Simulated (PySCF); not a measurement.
# C3H8O2Si: core binding energies at several levels of theory, part 3 of 4

PySCF 2.14.0. Atoms count from 0.

### Step 7. Core holes by ΔSCF: HF, X2C

What the job is given:

```
{"job": {"kind": "xps", "xc": "HF"}, "charge": 0, "multiplicity": 1}
C     -1.998954     0.893904     0.721877
Si    -1.308673    -0.782953     0.298894
O      0.415612    -0.772330     0.290918
C      1.038721    -0.024661    -0.626269
C      2.531393    -0.122972    -0.538434
O      0.432387     0.645652    -1.425743
H     -1.740484     1.616067    -0.065428
H     -1.595887     1.251791     1.681513
H     -3.095717     0.840576     0.809465
H     -1.792585    -1.299038    -1.011265
H     -1.602879    -1.778142     1.367122
H      2.839812    -1.170761    -0.667308
H      2.863259     0.188557     0.462803
H      2.994699     0.506723    -1.305686
```

Level: delta-SCF UKS HF, pcX-2 on the ionised atom, pcseg-1 elsewhere, spin-free X2C.

The program printed:

```text
ground state, core basis on atom 0 (C), 159 functions
  cycle   1  E = -557.45497822  |g| = 8.17e-01
  cycle   2  E = -557.55630089  |g| = 5.57e-01
  cycle   3  E = -557.61217152  |g| = 7.58e-02
  cycle   4  E = -557.61413885  |g| = 3.49e-02
  cycle   5  E = -557.61443486  |g| = 8.54e-03
  cycle   6  E = -557.61447706  |g| = 3.99e-03
  cycle   7  E = -557.61448806  |g| = 1.33e-03
  cycle   8  E = -557.61448927  |g| = 3.85e-04
  E(ground) = -557.61448927 Eh
hole in C 1s of atom 0
  cycle   1  E = -546.39514517  |g| = 1.49e+00
  cycle   2  E = -546.76399714  |g| = 7.43e-01
  cycle   3  E = -546.94427821  |g| = 9.57e-02
  cycle   4  E = -546.94807466  |g| = 2.14e-02
  cycle   5  E = -546.94854931  |g| = 1.50e-02
  cycle   6  E = -546.94886975  |g| = 7.81e-03
  cycle   7  E = -546.94900856  |g| = 2.64e-03
  cycle   8  E = -546.94901858  |g| = 1.15e-03
  cycle   9  E = -546.94902022  |g| = 2.70e-04
  E(ion) = -546.94902022 Eh   <S^2> = 0.7829   hole on atom = 1.000   binding energy = 290.222 eV
ground state, core basis on atom 1 (Si), 170 functions
  cycle   1  E = -557.68909475  |g| = 7.54e-02
  cycle   2  E = -557.68938729  |g| = 8.69e-03
  cycle   3  E = -557.68940218  |g| = 2.63e-03
  cycle   4  E = -557.68940400  |g| = 8.14e-04
  cycle   5  E = -557.68940424  |g| = 3.11e-04
  E(ground) = -557.68940424 Eh
hole in Si 1s of atom 1
  cycle   1  E = -488.72133435  |g| = 4.32e+00
  cycle   2  E = -489.66149691  |g| = 1.00e+00
  cycle   3  E = -489.75940712  |g| = 9.75e-02
  cycle   4  E = -489.76221402  |g| = 3.36e-02
  cycle   5  E = -489.76267088  |g| = 9.45e-03
  cycle   6  E = -489.76272870  |g| = 4.07e-03
  cycle   7  E = -489.76274809  |g| = 1.93e-03
  cycle   8  E = -489.76275441  |g| = 1.07e-03
  cycle   9  E = -489.76275697  |g| = 4.85e-04
  E(ion) = -489.76275697 Eh   <S^2> = 0.7543   hole on atom = 1.000   binding energy = 1848.378 eV
hole in Si 2p of atom 1
  cycle   1  E = -553.43580774  |g| = 1.21e+00
  cycle   2  E = -553.71721487  |g| = 3.95e-01
  cycle   3  E = -553.74747439  |g| = 3.85e-02
  cycle   4  E = -553.74820701  |g| = 1.80e-02
  cycle   5  E = -553.74840402  |g| = 7.53e-03
  cycle   6  E = -553.74846684  |g| = 4.26e-03
  cycle   7  E = -553.74849640  |g| = 2.16e-03
  cycle   8  E = -553.74850534  |g| = 1.08e-03
  cycle   9  E = -553.74850748  |g| = 4.00e-04
  E(ion) = -553.74850748 Eh   <S^2> = 0.7580   hole on atom = 1.002   binding energy = 107.237 eV
  2p3/2 = 107.019 eV   2p1/2 = 107.614 eV
ground state, core basis on atom 2 (O), 159 functions
  cycle   1  E = -557.64997993  |g| = 3.89e-02
  cycle   2  E = -557.65012922  |g| = 9.65e-03
  cycle   3  E = -557.65014214  |g| = 6.02e-03
  cycle   4  E = -557.65014844  |g| = 7.32e-04
  cycle   5  E = -557.65014865  |g| = 2.93e-04
  E(ground) = -557.65014865 Eh
hole in O 1s of atom 2
  cycle   1  E = -537.04825965  |g| = 2.21e+00
  cycle   2  E = -537.54185983  |g| = 1.21e+00
  cycle   3  E = -537.86178288  |g| = 1.55e-01
  cycle   4  E = -537.86779674  |g| = 7.33e-02
  cycle   5  E = -537.86977907  |g| = 1.59e-02
  cycle   6  E = -537.87002328  |g| = 6.80e-03
  cycle   7  E = -537.87007774  |g| = 2.41e-03
  cycle   8  E = -537.87008767  |g| = 1.30e-03
  cycle   9  E = -537.87009247  |g| = 1.08e-03
  cycle  10  E = -537.87009779  |g| = 9.45e-04
  cycle  11  E = -537.87010651  |g| = 7.11e-04
  cycle  12  E = -537.87011483  |g| = 3.40e-04
  E(ion) = -537.87011483 Eh   <S^2> = 0.7710   hole on atom = 1.000   binding energy = 538.242 eV
ground state, core basis on atom 3 (C), 159 functions
  cycle   1  E = -557.62485443  |g| = 5.69e-02
  cycle   2  E = -557.62520565  |g| = 3.32e-02
  cycle   3  E = -557.62539416  |g| = 4.58e-03
  cycle   4  E = -557.62539868  |g| = 1.30e-03
  cycle   5  E = -557.62539907  |g| = 4.63e-04
  E(ground) = -557.62539907 Eh
hole in C 1s of atom 3
  cycle   1  E = -546.23429304  |g| = 1.49e+00
  cycle   2  E = -546.47199882  |g| = 9.53e-01
  cycle   3  E = -546.74177610  |g| = 2.28e-01
  cycle   4  E = -546.76007793  |g| = 6.96e-02
  cycle   5  E = -546.76261265  |g| = 2.88e-02
  cycle   6  E = -546.76407291  |g| = 2.63e-02
  cycle   7  E = -546.76561113  |g| = 2.51e-02
  cycle   8  E = -546.76571455  |g| = 2.51e-02
  cycle   9  E = -546.75974133  |g| = 1.92e-02
  cycle  10  E = -546.75790711  |g| = 1.19e-02
[... 30 cycles left out ...]
  cycle  41  E = -546.75621906  |g| = 6.79e-03
  cycle  42  E = -546.75619599  |g| = 6.90e-03
  cycle  43  E = -546.75629916  |g| = 6.45e-03
  cycle  44  E = -546.75685258  |g| = 4.60e-03
  cycle  45  E = -546.75716161  |g| = 4.60e-03
  cycle  46  E = -546.75754330  |g| = 5.65e-03
  cycle  47  E = -546.75670479  |g| = 5.00e-03
  cycle  48  E = -546.75674130  |g| = 4.93e-03
  cycle  49  E = -546.75678094  |g| = 4.92e-03
  cycle  50  E = -546.75691737  |g| = 4.78e-03
hole again with damping 0.5
  cycle   1  E = -546.23429304  |g| = 1.49e+00
  cycle   2  E = -546.47199882  |g| = 9.53e-01
  cycle   3  E = -546.75581740  |g| = 1.02e-01
  cycle   4  E = -546.75983738  |g| = 5.08e-02
  cycle   5  E = -546.76121371  |g| = 3.65e-02
  cycle   6  E = -546.76302339  |g| = 2.64e-02
  cycle   7  E = -546.76480770  |g| = 2.50e-02
  cycle   8  E = -546.76641013  |g| = 2.54e-02
  cycle   9  E = -546.76411802  |g| = 2.33e-02
  cycle  10  E = -546.75842690  |g| = 2.10e-02
[... 60 cycles left out ...]
  cycle  71  E = -546.75684431  |g| = 4.92e-03
  cycle  72  E = -546.75578889  |g| = 9.34e-03
  cycle  73  E = -546.75645714  |g| = 5.87e-03
  cycle  74  E = -546.75620660  |g| = 6.96e-03
  cycle  75  E = -546.75620547  |g| = 6.96e-03
  cycle  76  E = -546.75641962  |g| = 5.83e-03
  cycle  77  E = -546.75629911  |g| = 6.38e-03
  cycle  78  E = -546.75625840  |g| = 6.56e-03
  cycle  79  E = -546.75681226  |g| = 4.60e-03
  cycle  80  E = -546.75685996  |g| = 4.49e-03
hole again, all orbitals by overlap
  cycle   1  E = -546.23429304  |g| = 1.49e+00
  cycle   2  E = -546.47199882  |g| = 9.53e-01
  cycle   3  E = -546.75581740  |g| = 1.02e-01
  cycle   4  E = -546.75983738  |g| = 5.08e-02
  cycle   5  E = -546.76121371  |g| = 3.65e-02
  cycle   6  E = -546.76302339  |g| = 2.64e-02
  cycle   7  E = -546.76480770  |g| = 2.50e-02
  cycle   8  E = -546.76641013  |g| = 2.54e-02
  cycle   9  E = -546.76411802  |g| = 2.33e-02
  cycle  10  E = -546.75842690  |g| = 2.10e-02
[... 60 cycles left out ...]
  cycle  71  E = -546.75684431  |g| = 4.92e-03
  cycle  72  E = -546.75578889  |g| = 9.34e-03
  cycle  73  E = -546.75645714  |g| = 5.87e-03
  cycle  74  E = -546.75620660  |g| = 6.96e-03
  cycle  75  E = -546.75620547  |g| = 6.96e-03
  cycle  76  E = -546.75641962  |g| = 5.83e-03
  cycle  77  E = -546.75629911  |g| = 6.38e-03
  cycle  78  E = -546.75625840  |g| = 6.56e-03
  cycle  79  E = -546.75681226  |g| = 4.60e-03
  cycle  80  E = -546.75685996  |g| = 4.49e-03
  E(ion) = -546.75685996 Eh   <S^2> = 0.9261   hole on atom = 1.000   binding energy = 295.748 eV
ground state, core basis on atom 4 (C), 159 functions
  cycle   1  E = -557.61479823  |g| = 2.58e-02
  cycle   2  E = -557.61486704  |g| = 5.45e-03
  cycle   3  E = -557.61487318  |g| = 2.18e-03
  cycle   4  E = -557.61487425  |g| = 4.87e-04
  E(ground) = -557.61487425 Eh
hole in C 1s of atom 4
  cycle   1  E = -546.36385487  |g| = 1.49e+00
  cycle   2  E = -546.72957401  |g| = 7.27e-01
  cycle   3  E = -546.89836554  |g| = 1.19e-01
  cycle   4  E = -546.90330092  |g| = 4.64e-02
  cycle   5  E = -546.90425008  |g| = 1.66e-02
  cycle   6  E = -546.90467422  |g| = 9.87e-03
  cycle   7  E = -546.90486079  |g| = 4.75e-03
  cycle   8  E = -546.90490380  |g| = 1.51e-03
  cycle   9  E = -546.90490835  |g| = 8.26e-04
  cycle  10  E = -546.90491006  |g| = 6.75e-04
  cycle  11  E = -546.90491227  |g| = 5.57e-04
  cycle  12  E = -546.90491565  |g| = 3.16e-04
  E(ion) = -546.90491565 Eh   <S^2> = 0.7835   hole on atom = 1.000   binding energy = 291.433 eV
ground state, core basis on atom 5 (O), 159 functions
  cycle   1  E = -557.64369027  |g| = 3.69e-02
  cycle   2  E = -557.64380440  |g| = 9.15e-03
  cycle   3  E = -557.64381601  |g| = 5.59e-03
  cycle   4  E = -557.64382132  |g| = 7.10e-04
  cycle   5  E = -557.64382148  |g| = 2.45e-04
  E(ground) = -557.64382148 Eh
hole in O 1s of atom 5
  cycle   1  E = -537.08253868  |g| = 2.20e+00
  cycle   2  E = -537.59705905  |g| = 1.19e+00
  cycle   3  E = -537.89952224  |g| = 1.28e-01
  cycle   4  E = -537.90474834  |g| = 4.68e-02
  cycle   5  E = -537.90569357  |g| = 1.73e-02
  cycle   6  E = -537.90597856  |g| = 7.47e-03
  cycle   7  E = -537.90603227  |g| = 2.51e-03
  cycle   8  E = -537.90604197  |g| = 1.07e-03
  cycle   9  E = -537.90604411  |g| = 4.01e-04
  E(ion) = -537.90604411 Eh   <S^2> = 0.7697   hole on atom = 1.000   binding energy = 537.092 eV
```

It took 82 s on 1 thread of Arm Neoverse V1, shared host; peak memory 0.62 GiB.

**What went wrong.** The run did not converge. Numbers from the part that failed are no properties of the molecule.

### Step 8. Core-electron binding energies: SCAN, X2C

Same as in step 7 but for these lines:

```diff
@@ -1,2 +1,2 @@
-{"job": {"kind": "xps", "xc": "HF"}, "charge": 0, "multiplicity": 1}
+{"job": {"kind": "xps", "basis": "pcX-1"}, "charge": 0, "multiplicity": 1}
 C     -1.998954     0.893904     0.721877
```

Level: delta-SCF UKS SCAN, pcX-1 on the ionised atom, pcseg-1 elsewhere, spin-free X2C.

The program printed:

```text
ground state, core basis on atom 0 (C), 138 functions
  cycle   1  E = -559.47447974  |g| = 9.25e-01
  cycle   2  E = -559.02748400  |g| = 1.74e+00
  cycle   3  E = -559.61392618  |g| = 4.05e-01
  cycle   4  E = -559.64675251  |g| = 9.86e-02
  cycle   5  E = -559.64804044  |g| = 4.96e-02
  cycle   6  E = -559.64858630  |g| = 7.36e-03
  cycle   7  E = -559.64859937  |g| = 2.73e-03
  cycle   8  E = -559.64860045  |g| = 6.77e-04
  cycle   9  E = -559.64860061  |g| = 8.93e-05
  E(ground) = -559.69400925 Eh
hole in C 1s of atom 0
  cycle   1  E = -548.41661131  |g| = 1.50e+00
  cycle   2  E = -547.90495256  |g| = 1.68e+00
  cycle   3  E = -548.93722864  |g| = 3.19e-01
  cycle   4  E = -548.96735698  |g| = 1.63e-01
  cycle   5  E = -548.97611645  |g| = 6.46e-02
  cycle   6  E = -548.97721911  |g| = 3.58e-02
  cycle   7  E = -548.97771892  |g| = 7.19e-03
  cycle   8  E = -548.97774052  |g| = 2.99e-03
  cycle   9  E = -548.97774663  |g| = 8.19e-04
  cycle  10  E = -548.97774638  |g| = 3.03e-04
  E(ion) = -549.02211831 Eh   <S^2> = 0.7667   hole on atom = 1.000   binding energy = 290.397 eV
ground state, core basis on atom 1 (Si), 150 functions
  cycle   1  E = -559.74710648  |g| = 1.85e-01
  cycle   2  E = -559.74689939  |g| = 5.62e-02
  cycle   3  E = -559.74684781  |g| = 5.25e-02
  cycle   4  E = -559.74752941  |g| = 1.35e-02
  cycle   5  E = -559.74755151  |g| = 7.68e-03
  cycle   6  E = -559.74756204  |g| = 5.94e-04
  cycle   7  E = -559.74756254  |g| = 1.60e-04
  E(ground) = -559.75184586 Eh
hole in Si 1s of atom 1
  cycle   1  E = -490.79702289  |g| = 4.35e+00
  cycle   2  E = -490.48042567  |g| = 2.29e+00
  cycle   3  E = -490.92233489  |g| = 1.34e+00
  cycle   4  E = -491.68186652  |g| = 6.54e-01
  cycle   5  E = -491.78128924  |g| = 3.99e-01
  cycle   6  E = -491.84549951  |g| = 6.51e-02
  cycle   7  E = -491.84725837  |g| = 2.58e-02
  cycle   8  E = -491.84753784  |g| = 1.02e-02
  cycle   9  E = -491.84757382  |g| = 2.73e-03
  cycle  10  E = -491.84757704  |g| = 7.51e-04
  cycle  11  E = -491.84757755  |g| = 1.85e-04
  E(ion) = -491.85995858 Eh   <S^2> = 0.7522   hole on atom = 1.000   binding energy = 1847.432 eV
hole in Si 2p of atom 1
  cycle   1  E = -555.45362378  |g| = 1.23e+00
  cycle   2  E = -555.16707051  |g| = 1.21e+00
  cycle   3  E = -555.65189016  |g| = 4.95e-01
  cycle   4  E = -555.74727371  |g| = 2.43e-01
  cycle   5  E = -555.76359946  |g| = 1.27e-01
  cycle   6  E = -555.77006475  |g| = 2.62e-02
  cycle   7  E = -555.77035096  |g| = 9.57e-03
  cycle   8  E = -555.77038575  |g| = 2.97e-03
  cycle   9  E = -555.77039040  |g| = 4.37e-04
  E(ion) = -555.78604409 Eh   <S^2> = 0.7515   hole on atom = 1.002   binding energy = 107.915 eV
  2p3/2 = 107.641 eV   2p1/2 = 108.267 eV
ground state, core basis on atom 2 (O), 138 functions
  cycle   1  E = -559.65248098  |g| = 3.79e-02
  cycle   2  E = -559.65237126  |g| = 4.02e-02
  cycle   3  E = -559.65267847  |g| = 2.37e-02
  cycle   4  E = -559.65277342  |g| = 6.33e-03
  cycle   5  E = -559.65277934  |g| = 2.88e-03
  cycle   6  E = -559.65278150  |g| = 2.76e-04
  E(ground) = -559.69575897 Eh
hole in O 1s of atom 2
  cycle   1  E = -539.02608205  |g| = 2.23e+00
  cycle   2  E = -537.98993396  |g| = 2.52e+00
  cycle   3  E = -539.47161853  |g| = 9.62e-01
  cycle   4  E = -539.66759663  |g| = 6.80e-01
  cycle   5  E = -539.84328843  |g| = 9.75e-02
  cycle   6  E = -539.84651139  |g| = 4.00e-02
  cycle   7  E = -539.84733479  |g| = 7.76e-03
  cycle   8  E = -539.84736146  |g| = 2.67e-03
  cycle   9  E = -539.84736588  |g| = 8.54e-04
  cycle  10  E = -539.84736581  |g| = 3.04e-04
  E(ion) = -539.89168941 Eh   <S^2> = 0.7624   hole on atom = 1.000   binding energy = 538.896 eV
ground state, core basis on atom 3 (C), 138 functions
  cycle   1  E = -559.64822210  |g| = 4.53e-02
  cycle   2  E = -559.64687057  |g| = 9.33e-02
  cycle   3  E = -559.64851862  |g| = 1.83e-02
  cycle   4  E = -559.64858508  |g| = 4.31e-03
  cycle   5  E = -559.64858878  |g| = 1.63e-03
  cycle   6  E = -559.64858906  |g| = 2.30e-04
  E(ground) = -559.69396188 Eh
hole in C 1s of atom 3
  cycle   1  E = -548.27250049  |g| = 1.50e+00
  cycle   2  E = -545.69097595  |g| = 2.54e+00
  cycle   3  E = -548.58052611  |g| = 6.48e-01
  cycle   4  E = -548.65934110  |g| = 6.01e-01
  cycle   5  E = -548.74078534  |g| = 4.29e-01
  cycle   6  E = -548.81266226  |g| = 9.95e-02
  cycle   7  E = -548.81644257  |g| = 3.08e-02
  cycle   8  E = -548.81680987  |g| = 1.02e-02
  cycle   9  E = -548.81686833  |g| = 2.51e-03
  cycle  10  E = -548.81687647  |g| = 1.39e-03
  cycle  11  E = -548.81687934  |g| = 6.81e-04
  cycle  12  E = -548.81688138  |g| = 3.78e-04
  E(ion) = -548.86113264 Eh   <S^2> = 0.7858   hole on atom = 1.000   binding energy = 294.776 eV
ground state, core basis on atom 4 (C), 138 functions
  cycle   1  E = -559.64862147  |g| = 4.87e-02
  cycle   2  E = -559.64795356  |g| = 7.43e-02
  cycle   3  E = -559.64901155  |g| = 2.24e-02
  cycle   4  E = -559.64910720  |g| = 5.06e-03
  cycle   5  E = -559.64911194  |g| = 2.19e-03
  cycle   6  E = -559.64911332  |g| = 2.19e-04
  E(ground) = -559.69461302 Eh
hole in C 1s of atom 4
  cycle   1  E = -548.39341976  |g| = 1.50e+00
  cycle   2  E = -547.72936610  |g| = 1.82e+00
  cycle   3  E = -548.81271048  |g| = 5.76e-01
  cycle   4  E = -548.83922651  |g| = 5.14e-01
  cycle   5  E = -548.93567053  |g| = 1.35e-01
  cycle   6  E = -548.94178957  |g| = 5.73e-02
  cycle   7  E = -548.94301143  |g| = 7.01e-03
  cycle   8  E = -548.94303929  |g| = 3.53e-03
  cycle   9  E = -548.94304918  |g| = 1.23e-03
  cycle  10  E = -548.94305057  |g| = 6.95e-04
  cycle  11  E = -548.94305095  |g| = 2.72e-04
  E(ion) = -548.98797467 Eh   <S^2> = 0.7676   hole on atom = 1.000   binding energy = 291.342 eV
ground state, core basis on atom 5 (O), 138 functions
  cycle   1  E = -559.65147768  |g| = 3.83e-02
  cycle   2  E = -559.65130882  |g| = 4.17e-02
  cycle   3  E = -559.65171657  |g| = 1.22e-02
  cycle   4  E = -559.65172653  |g| = 9.93e-03
  cycle   5  E = -559.65174511  |g| = 8.77e-04
  cycle   6  E = -559.65174506  |g| = 1.98e-04
  E(ground) = -559.69451088 Eh
hole in O 1s of atom 5
  cycle   1  E = -539.06856655  |g| = 2.22e+00
  cycle   2  E = -538.42487869  |g| = 2.28e+00
  cycle   3  E = -539.66681893  |g| = 7.52e-01
  cycle   4  E = -539.73251245  |g| = 6.27e-01
  cycle   5  E = -539.88347204  |g| = 7.97e-02
  cycle   6  E = -539.88570854  |g| = 3.70e-02
  cycle   7  E = -539.88643233  |g| = 5.85e-03
  cycle   8  E = -539.88644394  |g| = 2.85e-03
  cycle   9  E = -539.88644814  |g| = 9.31e-04
  cycle  10  E = -539.88644894  |g| = 2.29e-04
  E(ion) = -539.93147934 Eh   <S^2> = 0.7631   hole on atom = 1.000   binding energy = 537.779 eV
```

Wall time 37 s (1 thread of Arm Neoverse V1, shared host); peak memory 0.49 GiB.

Binding energies by hole, beside the orbital energy of the ground state; the difference holds orbital relaxation and, for a density functional, its self-interaction error:

| hole | stands for | environment | ΔSCF (eV; 2p as the shell's mean) | −ε (eV) | ⟨S²⟩ |
| --- | --- | --- | --- | --- | --- |
| C1s on C0 | C0 | methyl carbon bonded to Si | 290.40 | 273.3 | 0.767 |
| Si1s on Si1 | Si1 | silicon bonded to C, O, 2 H | 1847.43 | 1794.0 | 0.752 |
| Si2p on Si1 | Si1 | silicon bonded to C, O, 2 H | 107.85 | 96.9 | 0.751 |
| O1s on O2 | O2 | oxygen bonded to C, Si | 538.90 | 517.2 | 0.762 |
| C1s on C3 | C3 | carbonyl carbon | 294.78 | 277.2 | 0.786 |
| C1s on C4 | C4 | methyl carbon α to a carbonyl | 291.34 | 273.9 | 0.768 |
| O1s on O5 | O5 | carbonyl oxygen | 537.78 | 516.0 | 0.763 |

With the spin-orbit splitting: Si1 2p3/2 107.64, 2p1/2 108.27 eV. The table gives each 2p level as the mean over the whole 2p shell (two parts 2p3/2, one part 2p1/2), which differs a little from the single hole in the log.

(Continued in part 4 of 4.)
